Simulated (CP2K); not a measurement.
# GFN2-xTB run of [CH3BCl3]− (SMILES ClC[BH-](Cl)Cl)

Aim: the energy difference between two shapes of [CH3BCl3]− at GFN2-xTB, from 2 runs. 

The calculation is run with CP2K 2026.2.

### Step 1. The system as given

[CH3BCl3]− has 8 atoms, charge -1, and is taken as a singlet. SMILES: `ClC[BH-](Cl)Cl`. The coordinates come from a GFN2-xTB relaxation. This is one conformer, not always the lowest.

Bond lengths: Cl1–C2 1.781 Å, C2–B3 1.630 Å, B3–Cl4 1.855 Å, B3–Cl5 1.869 Å, C2–H6 1.093 Å, C2–H7 1.092 Å, B3–H8 1.191 Å. Some angles: Cl1–C2–B3 113.3°, C2–B3–Cl4 109.9°, C2–B3–Cl5 104.8°, Cl4–B3–Cl5 108.8°, Cl1–C2–H6 105.2°, Cl1–C2–H7 105.4°, B3–C2–H6 111.4°, B3–C2–H7 112.9°, C2–B3–H8 115.2°, Cl4–B3–H8 109.4°.

### Step 2. The energy at GFN2-xTB

File run.inp:

```
&GLOBAL
  PROJECT run
  RUN_TYPE ENERGY
  PRINT_LEVEL MEDIUM
&END GLOBAL
&FORCE_EVAL
  METHOD QS
  &DFT
    CHARGE -1
    &QS
      METHOD XTB
      EPS_DEFAULT 1.0E-10
      &XTB
        GFN_TYPE TBLITE
        &TBLITE
          METHOD GFN2
        &END TBLITE
        CHECK_ATOMIC_CHARGES F
      &END XTB
    &END QS
    &POISSON
      PERIODIC NONE
      POISSON_SOLVER ANALYTIC
    &END POISSON
    &SCF
      SCF_GUESS ATOMIC
      EPS_SCF 1.0E-07
      MAX_SCF 150
      ADDED_MOS 8
      &DIAGONALIZATION
        ALGORITHM STANDARD
      &END DIAGONALIZATION
      &MIXING
        METHOD DIRECT_P_MIXING
        ALPHA 0.4
      &END MIXING
    &END SCF
    &PRINT
      &MOMENTS
        PERIODIC F
        REFERENCE COM
        MAX_MOMENT 1
      &END MOMENTS
      &MO ON
        ENERGIES T
        OCCUPATION_NUMBERS T
        NDIGITS 6
        &EACH
          QS_SCF 0
        &END EACH
        ADD_LAST NUMERIC
      &END MO
      &HIRSHFELD OFF
      &END HIRSHFELD
    &END PRINT
  &END DFT
  &SUBSYS
    &CELL
      ABC 14.9 14.8 15.6
      PERIODIC NONE
    &END CELL
    &COORD
      UNIT bohr
      Cl    -0.5613620    -2.2598101     3.5294982
      C      0.9324476    -0.3269415     1.2138656
      B     -0.9527810     0.5041411    -1.0761990
      Cl    -1.4227937    -2.1893611    -3.2712482
      Cl     0.7728980     3.0715230    -2.7801462
      H      1.6276400     1.3179139     2.2502670
      H      2.5609190    -1.4132884     0.5601148
      H     -2.9569867     1.2958419    -0.4261521
    &END COORD
    &TOPOLOGY
      &CENTER_COORDINATES
      &END CENTER_COORDINATES
    &END TOPOLOGY
  &END SUBSYS
&END FORCE_EVAL
```

On the command line:

```bash
$ OMP_NUM_THREADS=1 cp2k.psmp -i run.inp > run.out 2>&1
```

Standard output:

```text
CP2K| version string:                                       CP2K version 2026.2
[...]
 GLOBAL| Method name                                                        CP2K
[...]
 GLOBAL| Run type                                                         ENERGY
[...]
                             - Atoms:                                          8
[...]
                             - Spherical basis functions:                     38
[...]
 Number of electrons:                                                         32
[...]
  *** SCF run converged in    21 steps ***
[...]
  Fermi energy:                                                -0.05515771367668
[...]
 TB_DIPOLE| Moment [Debye]          0.77865427      -0.49760491       2.38539576
 TB_DIPOLE| Derivative [a.u.]       0.00000000       0.00000000       0.00000000
[...]
 ENERGY| Total FORCE_EVAL ( QS ) energy [hartree]            -18.887162642398895
[...]
```

It took 1 s on 1 thread of Intel Xeon 6975P-C (Granite Rapids), shared host; peak memory 0.19 GiB.

### Step 3. The distorted shape at the same level

File mol.inp:

```
&GLOBAL
    PROJECT_NAME mol
    RUN_TYPE ENERGY
    PRINT_LEVEL MEDIUM
&END GLOBAL

&FORCE_EVAL
    METHOD QS
    &DFT
        CHARGE -1
        MULTIPLICITY 1
        &QS
            METHOD XTB
            EPS_DEFAULT 1.0E-10
            &XTB
                GFN_TYPE TBLITE
                &TBLITE
                    METHOD GFN2
                &END TBLITE
                CHECK_ATOMIC_CHARGES F
            &END XTB
        &END QS
        &POISSON
            PERIODIC NONE
            POISSON_SOLVER ANALYTIC
        &END POISSON
        &SCF
            SCF_GUESS ATOMIC
            EPS_SCF 1.0E-07
            MAX_SCF 150
            ADDED_MOS 8
            &DIAGONALIZATION
                ALGORITHM STANDARD
            &END DIAGONALIZATION
            &MIXING
                METHOD DIRECT_P_MIXING
                ALPHA 0.4
            &END MIXING
        &END SCF
        &PRINT
            &MOMENTS
                PERIODIC F
                REFERENCE COM
                MAX_MOMENT 1
            &END MOMENTS
            &MO ON
                ENERGIES T
                OCCUPATION_NUMBERS T
                NDIGITS 6
                &EACH
                    QS_SCF 0
                &END EACH
                ADD_LAST NUMERIC
            &END MO
            &HIRSHFELD OFF
            &END HIRSHFELD
        &END PRINT
    &END DFT
    &SUBSYS
        &CELL
            ABC [angstrom] 14.9 14.8 15.4
            PERIODIC NONE
        &END CELL
        &COORD
            UNIT bohr
            Cl    -0.2925107    -2.1777072     3.2535112
            C      1.0733777    -0.3481197     1.2007754
            B     -0.8506564     0.3460278    -1.3345265
            Cl    -1.1810184    -2.2635631    -3.2182130
            Cl     1.0355718     2.9901401    -2.6365950
            H      1.6341388     1.0971448     2.0280446
            H      2.4619484    -1.2885022     0.6567290
            H     -3.0476690     1.0378262    -0.3881970
        &END COORD
        &TOPOLOGY
            &CENTER_COORDINATES
            &END CENTER_COORDINATES
        &END TOPOLOGY
    &END SUBSYS
&END FORCE_EVAL
```

On the command line:

```bash
$ OMP_NUM_THREADS=1 cp2k.psmp -i mol.inp -o mol.out
```

Standard output:

```text
CP2K| version string:                                       CP2K version 2026.2
[...]
 GLOBAL| Method name                                                        CP2K
[...]
 GLOBAL| Run type                                                         ENERGY
[...]
                             - Atoms:                                          8
[...]
                             - Spherical basis functions:                     38
[...]
 Number of electrons:                                                         32
[...]
  *** SCF run converged in    22 steps ***
[...]
  Fermi energy:                                                -0.00092747149346
[...]
 TB_DIPOLE| Moment [Debye]          0.83510931      -0.96319908       1.56141417
 TB_DIPOLE| Derivative [a.u.]       0.00000000       0.00000000       0.00000000
[...]
 ENERGY| Total FORCE_EVAL ( QS ) energy [hartree]            -18.817046546596551
[...]
```

Wall time 1 s (1 thread of Intel Xeon 6975P-C (Granite Rapids), shared host); peak memory 0.19 GiB.

### Step 4. Results

At GFN2-xTB:

| quantity | value |
| --- | --- |
| first shape: total energy | -18.88716 Eh |
| first shape: HOMO energy | -6.56 eV |
| first shape: LUMO energy | -0.62 eV |
| first shape: HOMO–LUMO gap | 5.93 eV |
| distorted shape: total energy | -18.81705 Eh |
| distorted shape: HOMO energy | -6.15 eV |
| distorted shape: LUMO energy | 0.85 eV |
| distorted shape: HOMO–LUMO gap | 7.00 eV |
| energy change with the atoms displaced | 1.908 eV |

In words: With the atoms displaced the energy rises by 1.91 eV (44 kcal/mol).
